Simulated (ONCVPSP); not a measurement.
**Pseudopotential generation for Ge: ONCV, LDA (Perdew-Wang 92)**

Aim: build the potential from the settings below, then test how well it stands in for the atom: other configurations, scattering, ghost states and the plane-wave cutoff that it needs.

Method: ONCVPSP 4.0.1.1 (patched build), LDA (Perdew-Wang 92), scalar-relativistic.

**1. The design**

The settings as typed:

```
element                 : germanium (Ge, Z = 32)
type                    : optimised norm-conserving Vanderbilt (ONCV)
frozen core             : [Ar] 3d10
valence charge          : 4
reference configuration : 4s2 4p2
partial waves           : 4s: rc 1.40 bohr, ncon 5, nbas 9, qcut 3.6 1/bohr, 2 projectors, debl 3.1 Ha; 4p: rc 2.00 bohr, ncon 4, nbas 7, qcut 4.4 1/bohr, 2 projectors, debl 2.1 Ha; d scattering state at 0.04 Ha: rc 2.00 bohr, ncon 4, nbas 9, qcut 5.2 1/bohr, 2 projectors, debl 2.2 Ha
local potential         : polynomial inside 1.00 bohr (lpopt 5, dvloc0 1 Ha)
core correction         : Teter function, fcfact 4.75, rcfact 1.3
```

The outer shells as boxes (Hund's rule for the drawing; the calculation is spin-unpolarised):

```
[Ar] core
3d [↑↓][↑↓][↑↓][↑↓][↑↓]
4s [↑↓]
4p [↑ ][↑ ][  ]
```

An earlier all-electron run gives the scale for the radii.

All-electron outer shells of the reference configuration (LDA (PZ), scalar-relativistic, ld1.x):

| shell | level (eV) | outermost node (bohr) | outermost maximum (bohr) |
| --- | --- | --- | --- |
| 3p | -115.38 | 0.23 | 0.54 |
| 3d | -29.55 | – | 0.50 |
| 4s | -11.95 | 0.77 | 1.73 |
| 4p | -4.05 | 0.82 | 2.19 |

**2. The generation run**

Input file Ge.dat:

```
# ATOM AND REFERENCE CONFIGURATION
# atsym  z   nc   nv     iexc    psfile
  Ge 32.00    6    2  -001012      upf
#
#   n    l    f
    1    0    2.00
    2    0    2.00
    2    1    6.00
    3    0    2.00
    3    1    6.00
    3    2   10.00
    4    0    2.00
    4    1    2.00
#
# PSEUDOPOTENTIAL AND OPTIMIZATION
# lmax
    2
#
#   l,   rc,      ep,       ncon, nbas, qcut
    0    1.40    0.00    5    9    3.60
    1    2.00    0.00    4    7    4.40
    2    2.00    0.04    4    9    5.20
#
# LOCAL POTENTIAL
# lloc, lpopt,  rc(5),   dvloc0
    4    5    1.00    1.00
#
# VANDERBILT-KLEINMAN-BYLANDER PROJECTORs
# l, nproj, debl
    0    2    3.10
    1    2    2.10
    2    2    2.20
#
# MODEL CORE CHARGE
# icmod, fcfact, rcfact
    3    4.75    1.30
#
# LOG DERIVATIVE ANALYSIS
# epsh1, epsh2, depsh
   -2.00    5.00    0.02
#
# OUTPUT GRID
# rlmax, drl
    6.00    0.01
#
# TEST CONFIGURATIONS
# ncnf
    4
# nvcnf
#   n    l    f
    2
    4    0    2.00
    4    1    1.00
#
    2
    4    0    2.00
    4    1    0.00
#
    2
    4    0    1.00
    4    1    0.00
#
    2
    4    0    0.00
    4    1    4.00
#
```

The run is started by

```console
$ oncvpsp.x < Ge.dat > Ge.out
```

The output, Ge.out (without the consistency checks and plot data):

```text
ONCVPSP  (Optimized Norm-Conservinng Vanderbilt PSeudopotential)
scalar-relativistic version 4.0.1.1, modified

#   n    l    f        energy (Ha)
    1    0    2.00    -4.0208007E+02
    2    0    2.00    -5.0326278E+01
    2    1    6.00    -4.4027711E+01
    3    0    2.00    -6.1642947E+00
    3    1    6.00    -4.2403417E+00
    3    2   10.00    -1.0862891E+00
    4    0    2.00    -4.3899520E-01
    4    1    2.00    -1.4871438E-01

Reference configufation results
  iterations    27
  all-electron total energy (Ha)   -2.09589946D+03

Begin loop to  construct optimized pseudo wave functions
and semi-local pseudopoentials for all angular momenta

   Wellstate for l =  0  n =  6
     eigenvalue =   2.6610
     asymptotic potential =   3.1610
     half-point radius =  3.3272

Calculating optimized projector #   1

 for l=   0

    Fraction of norm inside rc  0.176197
    Optimizing pswf for qcut=   3.60 a_B^-1,  ecut=   6.49 Ha
    Residual kinetic energy error=  9.09D-03 Ha

    Energy error per electron        Cutoff
         Ha          eV             Ha
         0.01000     0.27211        6.11
         0.00100     0.02721       93.79
         0.00010     0.00272      115.07
         0.00001     0.00027      127.84

Calculating optimized projector #   2

 for l=   0

    Fraction of norm inside rc  0.088341
    Optimizing pswf for qcut=   3.60 a_B^-1,  ecut=   6.49 Ha
    Residual kinetic energy error=  1.03D-01 Ha

    Energy error per electron        Cutoff
         Ha          eV             Ha
         0.01000     0.27211       47.26
         0.00100     0.02721      136.49
         0.00010     0.00272      155.04
         0.00001     0.00027      169.17

   Wellstate for l =  1  n =  6
     eigenvalue =   1.9513
     asymptotic potential =   2.4513
     half-point radius =  4.2235

Calculating optimized projector #   1

 for l=   1

    Fraction of norm inside rc  0.254345
    Optimizing pswf for qcut=   4.39 a_B^-1,  ecut=   9.65 Ha
    Residual kinetic energy error=  1.28D-04 Ha

    Energy error per electron        Cutoff
         Ha          eV             Ha
         0.01000     0.27211        1.91
         0.00100     0.02721        6.62
         0.00010     0.00272       10.08
         0.00001     0.00027       31.02

Calculating optimized projector #   2

 for l=   1

    Fraction of norm inside rc  0.127004
    Optimizing pswf for qcut=   4.39 a_B^-1,  ecut=   9.65 Ha
    Residual kinetic energy error=  8.91D-04 Ha

    Energy error per electron        Cutoff
         Ha          eV             Ha
         0.01000     0.27211        6.20
         0.00100     0.02721        9.49
         0.00010     0.00272       19.11
         0.00001     0.00027       36.38

   Wellstate for l =  2  n =  4
     eigenvalue =   0.0400
     asymptotic potential =   0.5400
     half-point radius = 33.0718

   Wellstate for l =  2  n =  5
     eigenvalue =   2.2400
     asymptotic potential =   2.7400
     half-point radius =  3.1362

Calculating optimized projector #   1

 for l=   2

    Fraction of norm inside rc  0.002698
    Optimizing pswf for qcut=   5.21 a_B^-1,  ecut=  13.57 Ha
    Residual kinetic energy error=  2.29D-05 Ha

    Energy error per electron        Cutoff
         Ha          eV             Ha
         0.01000     0.27211        0.34
         0.00100     0.02721        2.05
         0.00010     0.00272       10.55
         0.00001     0.00027       24.63

Calculating optimized projector #   2

 for l=   2

    Fraction of norm inside rc  0.319539
    Optimizing pswf for qcut=   5.21 a_B^-1,  ecut=  13.57 Ha
    Residual kinetic energy error=  2.52D-01 Ha

    Energy error per electron        Cutoff
         Ha          eV             Ha
         0.01000     0.27211       84.95
         0.00100     0.02721      100.34
         0.00010     0.00272      130.66

Construct Vanderbilt / Kleinmman-Bylander projectors

B matrix Hermiticity error, ll=   0
   1   2   -1.8493E-04

  Orthonormal projector coefficients  6.8882E+01  5.8220E+00

B matrix Hermiticity error, ll=   1
   1   2   -8.9746E-05

  Orthonormal projector coefficients  5.8232E+00  5.0415E-01

B matrix Hermiticity error, ll=   2
   1   2    1.7419E-05

  Orthonormal projector coefficients -1.0170E+01  1.3481E+00

Model core correction analysis
  based on d2Exc/dn_idn_j

d2excae - all-electron derivatives

   -2.897478D-02   -2.278963D-02
   -2.278919D-02   -2.449923D-02

d2excps - pseudofunction derivatives with no core correction

   -4.206281D-02   -2.894524D-02
   -2.894890D-02   -2.761565D-02

rms 2nd derivative error    8.013150E-03

rmatch, rhocmatch    1.5203    0.6932

Teter function model core charge with specified parameters

d2excps - pseudofunction derivatives with core correction

   -3.234018D-02   -2.441372D-02
   -2.441358D-02   -2.535255D-02

rms 2nd derivative error    2.081492E-03

Pseudoatom total energy   -3.881668

Diagnostic tests using Vanderbilt-Kleinman-Bylander pseudopotentials
  1 or more projectors used as specified by nproj input data

   l    rcore       rmatch      e in        delta e   norm test  slope test

   0   1.4065956   1.4493029  -0.4389952   0.0000007   1.0000231   1.0000130
   0   1.4065956   1.4493029   2.6610048   0.0000268   0.9998929   0.9998929

   1   2.0019357   2.0627188  -0.1487144   0.0000002   1.0000181   1.0000024
   1   2.0019357   2.0627188   1.9512856   0.0000018   1.0002228   1.0002228

   2   2.0019357   2.0627188   0.0400000   0.0000037   0.9994254   0.9994254
run_diag: lschvkbbe ERROR   2   3   2  60  2.24000001E+00  1.96600001E+00
   2   2.0019357   2.0627188   2.2400000  -0.2740000   0.4286248   0.7560913

 Testing for bound ghosts
   n   l    E NL Schr. Eq   E Basis Diag.   E Cutoff

   1   0       -0.438995       -0.410523    174.82

   2   1       -0.148714       -0.135153     55.02

 Testing for highly-localized positive-energy ghosts
       l    <radius>/rc     E Basis Diag.   E Cutoff

       0        0.291620        1.994830    174.82  WARNING - GHOST(+)

       0        0.682846       47.528718    174.82  WARNING - GHOST(+)

       0        0.431077       91.602067    174.82  WARNING - GHOST(+)

       1        0.769659        5.005335     55.02  WARNING - GHOST(+)

       2        0.679518        0.258605    109.62  WARNING - GHOST(+)

Test configuration 0

   n   l     f        eae           eps        diff
   1   0  2.0000 -402.08006791
   2   0  2.0000  -50.32627815
   2   1  6.0000  -44.02771123
   3   0  2.0000   -6.16429471
   3   1  6.0000   -4.24034169
   3   2 10.0000   -1.08628908
   4   0  2.0000   -0.43899520   -0.43899455    6.54D-07
   4   1  2.0000   -0.14871438   -0.14871420    1.86D-07

    Total energies and differences
      AE_ref= -2.09589946D+03  AE_tst= -2.09589946D+03  dif=  0.00D+00
      PS_ref= -3.88166767D+00  PS_tst= -3.88166767D+00  dif= -4.44D-16
      PSP excitation error=  4.44D-16

Test configuration 1

   n   l     f        eae           eps        diff
   1   0  2.0000 -402.41701054
   2   0  2.0000  -50.66024650
   2   1  6.0000  -44.36208384
   3   0  2.0000   -6.49803710
   3   1  6.0000   -4.57407500
   3   2 10.0000   -1.41913436
   4   0  2.0000   -0.74021131   -0.74078462   -5.73D-04
   4   1  1.0000   -0.42146137   -0.42167976   -2.18D-04

    Total energies and differences
      AE_ref= -2.09589946D+03  AE_tst= -2.09561905D+03  dif=  2.80D-01
      PS_ref= -3.88166767D+00  PS_tst= -3.60115083D+00  dif=  2.81D-01
      PSP excitation error= -1.04D-04

Test configuration 2

   n   l     f        eae           eps        diff
   1   0  2.0000 -402.82842097
   2   0  2.0000  -51.06508515
   2   1  6.0000  -44.76777488
   3   0  2.0000   -6.90192104
   3   1  6.0000   -4.97785661
   3   2 10.0000   -1.82088312
   4   0  2.0000   -1.08894223   -1.09120253   -2.26D-03

    Total energies and differences
      AE_ref= -2.09589946D+03  AE_tst= -2.09504172D+03  dif=  8.58D-01
      PS_ref= -3.88166767D+00  PS_tst= -3.02311003D+00  dif=  8.59D-01
      PSP excitation error= -8.19D-04

Test configuration 3

   n   l     f        eae           eps        diff
   1   0  2.0000 -403.35892087
   2   0  2.0000  -51.58296644
   2   1  6.0000  -45.28677520
   3   0  2.0000   -7.41979906
   3   1  6.0000   -5.49515852
   3   2 10.0000   -2.33293259
   4   0  1.0000   -1.50292907   -1.50968806   -6.76D-03

    Total energies and differences
      AE_ref= -2.09589946D+03  AE_tst= -2.09374760D+03  dif=  2.15D+00
      PS_ref= -3.88166767D+00  PS_tst= -1.72448143D+00  dif=  2.16D+00
      PSP excitation error= -5.32D-03

Test configuration 4

   n   l     f        eae           eps        diff
   1   0  2.0000 -402.20655364
   2   0  2.0000  -50.44831893
   2   1  6.0000  -44.14956232
   3   0  2.0000   -6.28990397
   3   1  6.0000   -4.36549055
   3   2 10.0000   -1.20805880
   4   1  4.0000   -0.19593250   -0.19636034   -4.28D-04

    Total energies and differences
      AE_ref= -2.09589946D+03  AE_tst= -2.09529809D+03  dif=  6.01D-01
      PS_ref= -3.88166767D+00  PS_tst= -3.27942454D+00  dif=  6.02D-01
      PSP excitation error= -8.72D-04
```

Run time: 3.5 s. Hardware: 1 thread of Neoverse-V2, shared host.

All-electron and pseudo partial waves u(r) = r·R(r), from the program's wave files:

```
r (bohr)    4s AE   4s PS    4p AE   4p PS
   0.100   0.1577  0.0173   0.1496  0.0025
   0.200   0.1360  0.0440   0.0460  0.0102
   0.300  -0.1395  0.0758  -0.1302  0.0234
   0.400  -0.3201  0.1057  -0.2329  0.0423
   0.500  -0.3448  0.1395  -0.2474  0.0671
   0.600  -0.2576  0.1878  -0.1998  0.0976
   0.700  -0.1128  0.2472  -0.1177  0.1332
   0.800   0.0506  0.3034  -0.0212  0.1732
   0.900   0.2093  0.3538   0.0776  0.2170
   1.000   0.3511  0.4119   0.1716  0.2636
   1.100   0.4708  0.4869   0.2573  0.3124
   1.200   0.5671  0.5691   0.3329  0.3620
   1.300   0.6412  0.6412   0.3982  0.4110
   1.400   0.6949  0.6949   0.4533  0.4574
   1.500   0.7311  0.7310   0.4989  0.4993
   1.600   0.7521  0.7521   0.5357  0.5353
   1.700   0.7607  0.7607   0.5648  0.5644
   1.800   0.7589  0.7589   0.5868  0.5867
   1.900   0.7488  0.7488   0.6026  0.6026
   2.000   0.7323  0.7323   0.6131  0.6131
   2.100   0.7107  0.7107   0.6188  0.6188
   2.200   0.6853  0.6853   0.6206  0.6206
   2.300   0.6573  0.6573   0.6188  0.6188
   2.400   0.6275  0.6275   0.6142  0.6142
   2.500   0.5966  0.5966   0.6070  0.6070
   2.600   0.5653  0.5652   0.5978  0.5978
```

Densities times 4π (e/bohr³); a dash where the program caps the true core:

```
r (bohr)  pseudo valence  true core  model core
   0.100         0.06126          –       3.266
   0.300          0.1397          –       3.061
   0.500          0.1918          –       2.686
   0.700          0.3217          –       2.204
   0.900          0.4252          –       1.686
   1.100          0.5531          –       1.197
   1.300          0.6864      1.975      0.7856
   1.500          0.6967     0.7618      0.4723
   1.700          0.6209     0.3108      0.2572
   1.900          0.5118     0.1328      0.1249
   2.100          0.4027    0.05881     0.05268
   2.300          0.3081    0.02675     0.01847
   2.500          0.2318    0.01241    0.004926
```

**3. The configuration tests of the same run**

The tests as a table, with energies relative to 4s2 4p2.

```tsv
valence configuration	charge	ΔE all-electron (eV)	error AE − PS (meV)
4s2 4p1	+1	7.630	-2.8
4s2 4p0	+2	23.340	-22
4s1 4p0	+3	58.555	-145
4s0 4p4	0	16.364	-24
```

**4. Scattering by logarithmic derivatives**

Taken from the files of the generation run. The phase is arctan(r·R′/R) of the radial function R, unwrapped, with energies in Ha. A pole is an energy at which the radial function vanishes at the test radius. The pseudo phase is shifted by a multiple of π to meet the all-electron one at the reference energy. Levels narrower than the energy grid can be missing from the poles. The last column is the largest difference on the grid between −0.5 and +0.5 Ha.

```tsv
channel	radius (bohr)	reference (Ha)	poles AE	poles PS	window around the reference with phases within 0.05 rad (Ha)	largest difference near zero (rad)
s	1.42	-0.44	none	1.98	below 2.0	0.004
p	2.03	-0.15	1.67	1.67	below 3.5	0.000
d	2.03	0.04	-1.04, 2.95	0.25, 3.02	-0.5 to 0.2	2.959
```

Phases (rad) along the scan:

```
E (Ha)    d AE    d PS    p AE    p PS
 -1.98   1.233  -1.854   1.179   1.176
 -1.62   1.161  -1.883   1.101   1.099
 -1.26   0.827  -1.921   0.971   0.969
 -0.90  -1.803  -1.975   0.721   0.720
 -0.54  -1.999  -2.057   0.180   0.180
 -0.18  -2.182  -2.197  -0.603  -0.603
  0.18  -2.503  -2.557  -1.076  -1.077
  0.54  -3.143  -6.102  -1.299  -1.299
  0.90  -3.862  -6.890  -1.422  -1.422
  1.26  -4.247  -7.352  -1.502  -1.503
  1.62  -4.437  -7.569  -1.563  -1.563
  1.98  -4.547  -7.687  -1.616  -1.616
  2.34  -4.621  -7.763  -1.667  -1.668
  2.70  -4.678  -7.816  -1.726  -1.727
  3.06  -4.726  -7.858  -1.801  -1.808
  3.42  -4.773  -7.894  -1.920  -1.950
  3.78  -4.824  -7.926  -2.153  -2.323
  4.14  -4.888  -7.956  -2.752  -3.595
  4.50  -4.983  -7.988  -3.731  -4.366
  4.86  -5.162  -8.022  -4.201  -4.617
```

**5. Convergence and ghost test**

Read off the output, the cutoffs (Ha) at which the residual kinetic energy of the hardest occupied pseudo-wave falls to 1 and 0.1 mHa per electron: 94 Ha and 115 Ha.

The program's own ghost test: no bound ghost flagged; GHOST(+) flagged for s at 54.3 eV, s at 1293.3 eV, s at 2492.6 eV, p at 136.2 eV, d at 7.0 eV.

Cutoff (Ha) at which the first wave of each channel reaches a given error (Ha per electron):

```
  error      s     p     d
1.0e-02    6.1   1.9   0.3
3.2e-03   39.2   2.9   0.8
1.0e-03   93.8   6.6   2.1
3.2e-04  106.9   8.4   7.7
1.0e-04  115.1  10.1  10.6
3.2e-05  122.0  19.2  13.0
1.0e-05  127.8  31.0  24.6
```

**6. Outcome**

| quantity | value |
| --- | --- |
| cutoffs for 1 and 0.1 mHa per electron, occupied waves | 94 Ha and 115 Ha |
| bound ghosts | none found |
| GHOST(+) flags | s at 54 eV, s at 1293 eV, s at 2493 eV, p at 136 eV and 1 more |
| largest test error (AE − PS) | -145 meV, for 4s1 4p0 |
| largest phase difference near zero energy, channels read | 2.959 rad |
| rms error of d²Exc/dn², without and with the model core | 8.01 and 2.08 mHa |

The worst unpolarised test, 4s1 4p0, is off by 145 meV on 58.6 eV; by total energies transferability rates as fair for so large an energy. That test lies far up in energy; among those under 40 eV, nearer to bonding, the largest error is 24 meV. By its cutoff, 94 Ha for the looser tolerance, it is very hard. At the looser tolerance the 4s wave is the slowest; 4p needs 7 Ha. No bound ghost shows below the valence levels. Of the channels read, d scatters worst near zero energy, by up to 2.96 rad (at the energies tabulated). A step near π is an extra or missing state, not a misfit of shape. The pseudo curves have poles with no partner nearby in the atom's: s at 1.98 Ha, d at 0.25 Ha. At positive energy that is a spurious or a displaced resonance. The program also flags highly localised states, GHOST(+) (s, p, d).
